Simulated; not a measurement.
# Al3BP4: the band gap up the ladder of functionals

An exercise on one series of results from a longer session: the logs are not shown, and one member is left open.

Program: an electronic-structure code. PAW datasets, plane waves. All values are calculated for a non-magnetic cell, which may be hypothetical.

**The structure to begin with**

The cell was relaxed beforehand with r2SCAN.

It is cubic, P-43m (No. 215); a = 5.256 Å in the conventional setting, 18.15 Å³ an atom. Near B stand 4 P at 2.06 Å; near P stand 1 B at 2.06 Å and 3 Al at 2.35 Å; near Al stand 4 P at 2.35 Å.

The structure in full:

```
CELL_PARAMETERS angstrom
5.25553 0.00000 0.00000
0.00000 5.25553 0.00000
0.00000 0.00000 5.25553
ATOMIC_POSITIONS crystal
B 0.00000 0.00000 0.00000
P 0.22680 0.22680 0.22680
Al 0.50000 0.50000 0.00000
P 0.77320 0.77320 0.22680
Al 0.50000 0.00000 0.50000
P 0.77320 0.22680 0.77320
Al 0.00000 0.50000 0.50000
P 0.22680 0.77320 0.77320
```

The first run:

Input file input.yaml:

```yaml
crystal:
  lattice:
    - [5.2555315205, 0.0, 0.0]
    - [0.0, 5.2555315205, 0.0]
    - [0.0, 0.0, 5.2555315205]
  atoms:
    - { symbol: B, position: [0.0, 0.0, 0.0] }
    - { symbol: P, position: [0.2268043652, 0.2268043652, 0.2268043652] }
    - { symbol: Al, position: [0.5, 0.5, 0.0] }
    - { symbol: P, position: [0.7731956348, 0.7731956348, 0.2268043652] }
    - { symbol: Al, position: [0.5, 0.0, 0.5] }
    - { symbol: P, position: [0.7731956348, 0.2268043652, 0.7731956348] }
    - { symbol: Al, position: [0.0, 0.5, 0.5] }
    - { symbol: P, position: [0.2268043652, 0.7731956348, 0.7731956348] }
kpoints:
  mp_grid: { grid: [6, 6, 6] }
  band_path:
    path:
      - [[0.0, 0.0, 0.0], [-1.895638818241e-52, 0.5, -1.096711785736e-68], [0.5, 0.5, -3.420271779823e-34], [0.0, 0.0, 0.0], [0.5, 0.5, 0.5], [-1.895638818241e-52, 0.5, -1.096711785736e-68]]
      - [[0.5, 0.5, 0.5], [0.5, 0.5, -3.420271779823e-34]]
    npoints: 10
hamiltonian:
  xc: pbe
scf:
  occupations: { method: fermi_dirac, width: 0.02 }
  n_extra_bands: 6
output:
  forces: true
  stress: true
  eigenvalues: true
```

Launch:

```console
$ dft run input.yaml --threads 4 --pin off --max-ram 6451MiB --backend cpu --events-out ev --progress --plain --runs-dir out
```

Among the steps run: PBE bands along the symmetry lines; Single point with r2SCAN; Single point with HSE06; PBE0.

One table of the session follows, with a row left open; its other results are not shown here.

```
 level  gap (eV)
   PBE      1.07
r2SCAN      1.31
 HSE06         ?
  PBE0      2.45
```

Q: Estimate the row for HSE06 from the others.

As computed: gap (eV): 1.78. In the column «gap (eV)» it lies between r2SCAN (1.31) and PBE0 (2.45).

Meshes: PBE 6×6×6, r2SCAN 6×6×6, HSE06 4×4×4, PBE0 4×4×4

In words: The gap runs from 1.07 eV (PBE) to 2.45 eV (PBE0). PBE reaches 60 % of the HSE06 value, and r2SCAN 74 %. PBE0 lies 0.67 eV above HSE06, which differs from it by screening the long-range exchange.

To keep in mind: Warnings in the runs' records: stress exchange threshold loose, stress scf threshold loose.

Wall times with 8 atoms in the input: PBE band structure, 9.6 s; r2SCAN single point, 11 s; HSE06 single point, 1.9 min; PBE0 single point, 2 min. They ran on 4 threads of AMD EPYC 7571. Each time covers all that its run computed. The hosts were shared with other jobs. The program was a development build.
